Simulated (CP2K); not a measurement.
# CH5AlOSi (SMILES [CH2]1O[SiH2][AlH]1): AM1

Aim: the vertical singlet–triplet gap of CH5AlOSi at AM1, from 2 runs. 

The results are computed with CP2K 2026.2.

6 further runs of the same task are left out: 3 that didn't finish, 3 set aside as unsound or not needed.

## 1. The molecule

CH5AlOSi: 9 atoms, total charge 0, spin state singlet. SMILES: `[CH2]1O[SiH2][AlH]1`. The coordinates come from a PBE0-D4/def2-TZVP relaxation.

Bond lengths: C1–O2 1.447 Å, O2–Si3 1.676 Å, C1–Al4 2.001 Å, Si3–Al4 2.424 Å, C1–H5 1.096 Å, C1–H6 1.096 Å, Si3–H7 1.493 Å, Si3–H8 1.493 Å, Al4–H9 1.591 Å. Some angles: C1–O2–Si3 113.4°, O2–C1–Al4 97.8°, O2–Si3–Al4 77.1°, C1–Al4–Si3 71.7°, O2–C1–H5 109.2°, O2–C1–H6 109.2°, Al4–C1–H5 116.8°, Al4–C1–H6 116.7°, O2–Si3–H7 111.1°, O2–Si3–H8 111.0°.

## 2. The energy at AM1

File job.inp:

```
&GLOBAL
   PROJECT_NAME job
   RUN_TYPE ENERGY
   PRINT_LEVEL MEDIUM
&END GLOBAL

&FORCE_EVAL
   METHOD Quickstep
   &DFT
      ! Quickstep
      &QS
         METHOD AM1
         EPS_DEFAULT 1.0E-10
         &SE
            &COULOMB
               CUTOFF [angstrom] 50
               RC_RANGE [angstrom] 0
            &END COULOMB
            &EXCHANGE
               CUTOFF [angstrom] 50
               RC_RANGE [angstrom] 0
            &END EXCHANGE
         &END SE
      &END QS
      ! no periodic images
      &POISSON
         PERIODIC NONE
         POISSON_SOLVER ANALYTIC
      &END POISSON
      &SCF
         SCF_GUESS ATOMIC
         EPS_SCF 1.0E-07
         MAX_SCF 150
         &DIAGONALIZATION
            ALGORITHM STANDARD
         &END DIAGONALIZATION
         &MIXING
            METHOD DIRECT_P_MIXING
            ALPHA 0.4
         &END MIXING
      &END SCF
      &PRINT
         &MOMENTS
            PERIODIC F
            REFERENCE COM
            MAX_MOMENT 1
         &END MOMENTS
         &MO ON
            ENERGIES T
            OCCUPATION_NUMBERS T
            NDIGITS 6
            &EACH
               QS_SCF 0
            &END EACH
            ADD_LAST NUMERIC
         &END MO
         &HIRSHFELD OFF
         &END HIRSHFELD
      &END PRINT
   &END DFT
   &SUBSYS
      ! box in angstrom
      &CELL
         ABC 20 20.5 19.7
         PERIODIC NONE
      &END CELL
      &COORD
         C     -0.309900     1.022500    -0.653500
         O      0.621100    -0.021300    -1.022900
         Si     0.767800    -1.223900     0.135800
         Al    -0.858800     0.279300     1.121100
         H     -1.090200     1.097600    -1.420100
         H      0.213300     1.986000    -0.643000
         H      2.177700    -1.338300     0.615000
         H      0.422400    -2.560600    -0.433300
         H     -1.855100     0.712400     2.283700
      &END COORD
      &TOPOLOGY
         &CENTER_COORDINATES
         &END CENTER_COORDINATES
      &END TOPOLOGY
   &END SUBSYS
&END FORCE_EVAL
```

Started as:

```bash
$ OMP_NUM_THREADS=1 cp2k.psmp -i job.inp > job.out 2>&1
```

Output:

```text
CP2K| version string:                                       CP2K version 2026.2
[...]
 GLOBAL| Method name                                                        CP2K
[...]
 GLOBAL| Run type                                                         ENERGY
[...]
                             - Atoms:                                          9
[...]
                             - Spherical basis functions:                     21
[...]
 Number of electrons:                                                         22
[...]
     1 P_Mix/Diag. 0.40E+00    0.0     0.78700224       -18.9930333219 -1.90E+01
[...]
    21 DIIS/Diag.  0.35E-07    0.0     0.00000006       -23.8515698964 -1.07E-14
  *** SCF run converged in    21 steps ***
  Core-core repulsion energy [eV]:                           1174.13511325931995
  Core Hamiltonian energy [eV]:                             -1017.00380342517667
  Two-electron integral energy [eV]:                        -1612.33106773253257
  Electronic energy [eV]:                                   -1823.16933729144284
  Total energy [eV]:                                         -649.03422403212301
  Atomic reference energy [eV]:                               648.75724882545865
  Heat of formation [kcal/mol]:                                -6.38720050759197
[...]
 SE_DIPOLE| Moment [Debye]          0.98565467      -0.21933542      -1.41470848
 SE_DIPOLE| Derivative [a.u.]       0.00000000       0.00000000       0.00000000
 ENERGY| Total FORCE_EVAL ( QS ) energy [hartree]            -23.851569896388973
[...]
```

Run time: 0.22 s. Hardware: 1 thread of Arm Neoverse V2, shared host.

## 3. The triplet at the same level

File molecule.inp:

```
&GLOBAL
    PROJECT_NAME molecule
    RUN_TYPE ENERGY
    PRINT_LEVEL MEDIUM
&END GLOBAL
&FORCE_EVAL
    METHOD QS
    &DFT
        CHARGE 0
        MULTIPLICITY 3
        SPIN_POLARIZED T
        # Quickstep
        &QS
            METHOD AM1
            EPS_DEFAULT 1.0E-10
            &SE
                &COULOMB
                    CUTOFF [angstrom] 50
                    RC_RANGE [angstrom] 0
                &END COULOMB
                &EXCHANGE
                    CUTOFF [angstrom] 50
                    RC_RANGE [angstrom] 0
                &END EXCHANGE
            &END SE
        &END QS
        # no periodic images
        &POISSON
            PERIODIC NONE
            POISSON_SOLVER ANALYTIC
        &END POISSON
        &SCF
            SCF_GUESS ATOMIC
            EPS_SCF 1.0E-07
            MAX_SCF 150
            &DIAGONALIZATION
                ALGORITHM STANDARD
            &END DIAGONALIZATION
            &MIXING
                METHOD DIRECT_P_MIXING
                ALPHA 0.4
            &END MIXING
        &END SCF
        &PRINT
            &MOMENTS
                PERIODIC F
                REFERENCE COM
                MAX_MOMENT 1
            &END MOMENTS
            &MO ON
                ENERGIES T
                OCCUPATION_NUMBERS T
                NDIGITS 6
                &EACH
                    QS_SCF 0
                &END EACH
                ADD_LAST NUMERIC
            &END MO
            &HIRSHFELD OFF
            &END HIRSHFELD
        &END PRINT
    &END DFT
    &SUBSYS
        # box in angstrom
        &CELL
            ABC [angstrom] 20 20.5 19.7
            PERIODIC NONE
        &END CELL
        &COORD
            C     -0.309900     1.022500    -0.653500
            O      0.621100    -0.021300    -1.022900
            Si     0.767800    -1.223900     0.135800
            Al    -0.858800     0.279300     1.121100
            H     -1.090200     1.097600    -1.420100
            H      0.213300     1.986000    -0.643000
            H      2.177700    -1.338300     0.615000
            H      0.422400    -2.560600    -0.433300
            H     -1.855100     0.712400     2.283700
        &END COORD
        &TOPOLOGY
            &CENTER_COORDINATES
            &END CENTER_COORDINATES
        &END TOPOLOGY
    &END SUBSYS
&END FORCE_EVAL
```

Started as:

```bash
$ OMP_NUM_THREADS=1 cp2k.psmp -i molecule.inp -o molecule.out
```

Output:

```text
CP2K| version string:                                       CP2K version 2026.2
[...]
 GLOBAL| Method name                                                        CP2K
[...]
 GLOBAL| Run type                                                         ENERGY
[...]
                             - Atoms:                                          9
[...]
                             - Spherical basis functions:                     21
[...]
 Number of electrons:                                                         12
[...]
     1 P_Mix/Diag. 0.40E+00    0.0     0.39037577       -18.9930333219 -1.90E+01
[...]
    65 DIIS/Diag.  0.57E-07    0.0     0.00000010       -23.7925508015 -3.20E-14
  *** SCF run converged in    65 steps ***
  Core-core repulsion energy [eV]:                           1174.13511325931995
  Core Hamiltonian energy [eV]:                             -1016.52504556877386
  Two-electron integral energy [eV]:                        -1610.07660095176311
  Electronic energy [eV]:                                   -1821.56334604465542
  Total energy [eV]:                                         -647.42823278533547
  Atomic reference energy [eV]:                               648.75724882545865
  Heat of formation [kcal/mol]:                                30.64784039084243
[...]
 SE_DIPOLE| Moment [Debye]          1.62568737      -1.24005541      -1.30723176
 SE_DIPOLE| Derivative [a.u.]       0.00000000       0.00000000       0.00000000
 ENERGY| Total FORCE_EVAL ( QS ) energy [hartree]            -23.792550801467030
[...]
```

Run time: 0.3 s. Hardware: 1 thread of Arm Neoverse V2, shared host.

## 4. What came out

At AM1:

```
                                        quantity          value
                           singlet: total energy   -23.85157 Eh
                          singlet: dipole moment         1.74 D
                            singlet: HOMO energy       -9.25 eV
                      singlet: heat of formation  -6.4 kcal/mol
                           triplet: total energy   -23.79255 Eh
                          triplet: dipole moment         2.43 D
     triplet: HOMO energy (highest over α and β)       -7.67 eV
                      triplet: heat of formation  30.6 kcal/mol
vertical energy of the triplet above the singlet       1.606 eV
```

What this shows: At this shape the triplet lies 1.61 eV (155 kJ/mol) above the singlet.
